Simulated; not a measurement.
Consider vertical energies of changing the electron count of CH5F2NSi, SMILES FC(F)N[SiH3] (the DFT code, driven from Python).

The script, `run_ip.py`:
```python
"""Vertical ionisation energy of CH5F2NSi."""

import dft as az


def total_energy(molecule, charge=0, unpaired=0):
    calc = molecule.calculation().basis(gaussian="def2-SVPD").functional("pbe", dispersion="d4")
    if charge:
        calc = calc.charge(charge)
    if unpaired:
        calc = calc.spin("collinear", total=unpaired)
    return calc.run().report["free_energy_ev"]

GEOMETRY = """
F    -1.35540   -2.07480   -0.23020
C    -0.75860   -1.03510    0.40410
F     0.03480   -1.61830    1.28960
N     0.09200   -0.30980   -0.57390
Si    0.86850    1.07930   -0.21250
H    -1.49870   -0.40710    0.92820
H    -0.56240   -0.16060   -1.36110
H     1.88790    0.82180    0.86440
H    -0.13750    2.08350    0.30570
H     1.51240    1.57000   -1.41150
"""

system = az.Crystal.molecule()
for line in GEOMETRY.strip().splitlines():
    symbol, *xyz = line.split()
    system = system.atom(symbol, [float(v) for v in xyz])

# total-energy differences at one geometry
parent = total_energy(system, 0, 0)
cation = total_energy(system, 1, 1)
print(f"E(N)   = {parent:.5f} eV")
print(f"E(N-1) = {cation:.5f} eV  (1 unpaired)")
print(f"vertical ionisation energy {cation - parent:.3f} eV")
```

What does it cost to change the electron count at this fixed geometry?

At this unrelaxed geometry removing an electron costs 10.10 eV.

The output:

```console
$ python run_ip.py
E(N)   = -15899.44716 eV
E(N-1) = -15889.34884 eV  (1 unpaired)
vertical ionisation energy 10.098 eV
```

Notes:
- Total energies depend on the basis set; only differences at equal settings carry meaning.
- The geometry is a force-field or estimated start, not a minimum of this method, and the basis set is short of its limit. All parts are taken at fixed geometry, without zero-point energy. At an unrelaxed start these energies can be a whole eV from those at the minimum, and a small affinity can change sign.
- Hardware and time: 14 s on 1 thread of Arm Neoverse V2, with other jobs on the host, peak memory 0.34 GiB.
